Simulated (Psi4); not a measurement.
# Si2H5OF (SMILES O[SiH](F)[SiH3]) at B2PLYP/6-31G(d) (density fitting for correlation, spherical functions)

Aim: the energy change on altering one bond length of Si2H5OF at B2PLYP/6-31G* (density fitting for correlation, spherical functions), from 2 runs. 

The calculation is run with Psi4 1.11.

2 further runs of the same task are left out: 1 that didn't finish, 1 set aside as unsound or not needed.

### 1 The system as given

The species is Si2H5OF (9 atoms), meant as a singlet with charge 0. SMILES: `O[SiH](F)[SiH3]`. Geometry: relaxed at PBE0-D4/def2-TZVP. This is one conformer, not always the lowest.

Bond lengths: O1–Si2 1.636 Å, Si2–F3 1.603 Å, Si2–Si4 2.339 Å, O1–H5 0.959 Å, Si2–H6 1.488 Å, Si4–H7 1.487 Å, Si4–H8 1.487 Å, Si4–H9 1.486 Å. Some angles: O1–Si2–F3 110.2°, O1–Si2–Si4 106.9°, F3–Si2–Si4 109.3°, O1–Si2–H6 110.6°, F3–Si2–H6 105.0°, Si4–Si2–H6 114.9°, Si2–O1–H5 118.9°, Si2–Si4–H7 109.6°, Si2–Si4–H8 109.5°, Si2–Si4–H9 110.3°.

### 2 The energy at B2PLYP/6-31G(d) (density fitting for correlation, spherical functions)

File job.inp:

```
memory 2.2 GB

molecule geom {
  0 1
  O
  Si 1 R2
  F 2 R3 1 A3
  Si 2 R4 3 A4 1 D4
  H 1 R5 2 A5 3 D5
  H 2 R6 3 A6 1 D6
  H 4 R7 2 A7 6 D7
  H 4 R8 7 A8 2 D8
  H 4 R9 8 A9 7 D9

  R2 = 1.636065
  R3 = 1.60331
  A3 = 110.15924
  R4 = 2.339006
  A4 = 109.29643
  D4 = -117.16473
  R5 = 0.958823
  A5 = 118.86173
  D5 = 71.48264
  R6 = 1.48798
  A6 = 105.01799
  D6 = 119.06696
  R7 = 1.487226
  A7 = 109.58651
  D7 = 59.96519
  R8 = 1.487017
  A8 = 108.82201
  D8 = 119.66221
  R9 = 1.486108
  A9 = 109.40302
  D9 = -119.32438
  symmetry c1
}

set basis 6-31G*
set reference rks
set puream true
set e_convergence 1e-09
set d_convergence 1e-08
set scf_type pk
set dft_radial_points 99
set dft_spherical_points 590
set num_frozen_docc 12

energy('b2plyp')
```

Command:

```sh
$ psi4 -i job.inp -o job.out -n 1
```

job.out:

```text
[...]
  Running in c1 symmetry.
[...]
  Nuclear repulsion =  227.836446127082496
[...]
  Multiplicity = 1
[...]
  Nalpha       = 25
  Nbeta        = 25
[...]
    Number of basis functions: 74
[...]
   @RKS iter   1:  -756.38511838228953   -6.74149e-01   7.98591e-03 ADIIS/DIIS
[...]
   @RKS iter  10:  -756.52148128551505   -1.60298e-11   9.38058e-09 DIIS
[...]
    Orbital Energies [Eh]
    ---------------------
    Doubly Occupied:
       1A    -67.283059     2A    -67.214193     3A    -25.346897
       4A    -19.749672     5A     -5.678622     6A     -5.625045
       7A     -3.933743     8A     -3.932185     9A     -3.930741
      10A     -3.877590    11A     -3.877554    12A     -3.877251
      13A     -1.340715    14A     -1.158251    15A     -0.672930
      16A     -0.609890    17A     -0.589646    18A     -0.532891
      19A     -0.523490    20A     -0.487416    21A     -0.435650
      22A     -0.414048    23A     -0.409031    24A     -0.407199
      25A     -0.340912
[...]
  @RKS Final Energy:  -756.52148128551505
   => Energetics <=
    Nuclear Repulsion Energy =            227.8364461270824961
    One-Electron Energy =               -1502.7093955547654787
    Two-Electron Energy =                 548.3972252421228859
    DFT Exchange-Correlation Energy =     -30.0457570999550398
    Empirical Dispersion Energy =           0.0000000000000000
    VV10 Nonlocal Energy =                  0.0000000000000000
    Total Energy =                       -756.5214812855150512
[...]
 Multipole Moments:
 ------------------------------------------------------------------------------------
     Multipole            Electronic (a.u.)      Nuclear  (a.u.)        Total (a.u.)
 ------------------------------------------------------------------------------------
 L = 1.  Multiply by 2.5417464519 to convert [e a0] to [Debye]
 Dipole X            :         -2.9560874            2.4448760           -0.5112114
 Dipole Y            :         -4.9162413            5.2126018            0.2963605
 Dipole Z            :         -0.4165068            0.1737424           -0.2427644
 Magnitude           :                                                    0.6388280
[...]
```

Run time: 7.8 s. Hardware: 1 thread of Intel Xeon 6975P-C (Granite Rapids), shared host; peak memory 1.1 GiB.

### 3 The distorted shape, same level

File fh5osi2.xyz:

```xyz
9
FH5OSi2
O     -0.505408    -0.768958     1.658927
Si    -0.944408    -0.318758     0.148527
F     -1.888508     0.975642     0.210227
Si     1.022092     0.212942    -1.000873
H     -1.163408    -1.163758     2.233827
H     -1.777508    -1.373558    -0.489773
H      0.685792     0.702442    -2.364373
H      1.868792    -1.003358    -1.123073
H      1.887800     1.425600    -0.163800
```

File run_ase.py:

```python
import numpy as np
from ase.calculators.psi4 import Psi4
from ase.io import read

a = read('fh5osi2.xyz')
calc = Psi4(atoms=a, method='b2plyp', basis='6-31G*', memory='2200MB', num_threads=1, charge=0, multiplicity=1, label='psi4-calc')
calc.psi4.set_options({'puream': True, 'e_convergence': 1e-09, 'd_convergence': 1e-08, 'scf_type': 'pk', 'dft_radial_points': 99, 'dft_spherical_points': 590, 'num_frozen_docc': 12})
a.calc = calc

print(f'energy: {a.get_potential_energy():.6f} eV')
```

Command:

```sh
$ python run_ase.py
```

psi4-calc.dat:

```text
[...]
  Running in c1 symmetry.
[...]
  Nuclear repulsion =  226.960616980602964
[...]
  Multiplicity = 1
[...]
  Nalpha       = 25
  Nbeta        = 25
[...]
    Number of basis functions: 74
[...]
   @RKS iter   1:  -756.37090922024686   -7.22681e-01   7.98832e-03 ADIIS/DIIS
[...]
   @RKS iter  11:  -756.50799791264035   -7.95808e-13   1.97813e-09 DIIS
[...]
    Orbital Energies [Eh]
    ---------------------
    Doubly Occupied:
       1A    -67.286258     2A    -67.229995     3A    -25.348538
       4A    -19.751045     5A     -5.681666     6A     -5.636972
       7A     -3.936779     8A     -3.935240     9A     -3.933833
      10A     -3.889677    11A     -3.889610    12A     -3.889272
      13A     -1.342266    14A     -1.159597    15A     -0.673644
      16A     -0.604635    17A     -0.590761    18A     -0.534486
      19A     -0.524569    20A     -0.488603    21A     -0.436604
      22A     -0.416219    23A     -0.410236    24A     -0.387459
      25A     -0.341964
[...]
  @RKS Final Energy:  -756.50799791264035
   => Energetics <=
    Nuclear Repulsion Energy =            226.9606169806029641
    One-Electron Energy =               -1500.8053337651053880
    Two-Electron Energy =                 547.3579996973463722
    DFT Exchange-Correlation Energy =     -30.0212808254842791
    Empirical Dispersion Energy =           0.0000000000000000
    VV10 Nonlocal Energy =                  0.0000000000000000
    Total Energy =                       -756.5079979126403487
[...]
 Multipole Moments:
 ------------------------------------------------------------------------------------
     Multipole            Electronic (a.u.)      Nuclear  (a.u.)        Total (a.u.)
 ------------------------------------------------------------------------------------
 L = 1.  Multiply by 2.5417464519 to convert [e a0] to [Debye]
 Dipole X            :         -5.0565277            4.7796756           -0.2768521
 Dipole Y            :          1.6245397           -2.3238545           -0.6993148
 Dipole Z            :          2.2663308           -2.1849400            0.0813909
 Magnitude           :                                                    0.7565135
[...]
```

Standard output:

```text
energy: -20590.209098 eV
```

Wall time 8.1 s (1 thread of Intel Xeon 6975P-C (Granite Rapids), shared host); peak memory 1.1 GiB.

### 4 Results

Level: B2PLYP/6-31G* (density fitting for correlation, spherical functions), 12 core orbitals frozen.

| quantity | value |
| --- | --- |
| first shape: total energy | -756.68892 Eh |
| first shape: HOMO energy (SCF part's orbitals) | -9.28 eV |
| first shape: LUMO energy (SCF part's orbitals) | 1.50 eV |
| first shape: HOMO–LUMO gap (SCF part's orbitals) | 10.78 eV |
| distorted shape: total energy | -756.67623 Eh |
| distorted shape: HOMO energy (SCF part's orbitals) | -9.31 eV |
| distorted shape: LUMO energy (SCF part's orbitals) | 1.21 eV |
| distorted shape: HOMO–LUMO gap (SCF part's orbitals) | 10.51 eV |
| energy change with the Si4–H9 bond stretched from 1.486 to 1.709 Å | 0.345 eV |

What this shows: With the Si4–H9 bond stretched from 1.486 to 1.709 Å the energy rises by 0.35 eV (8.0 kcal/mol). The first shape isn't relaxed at this level, so the change isn't measured from a minimum.
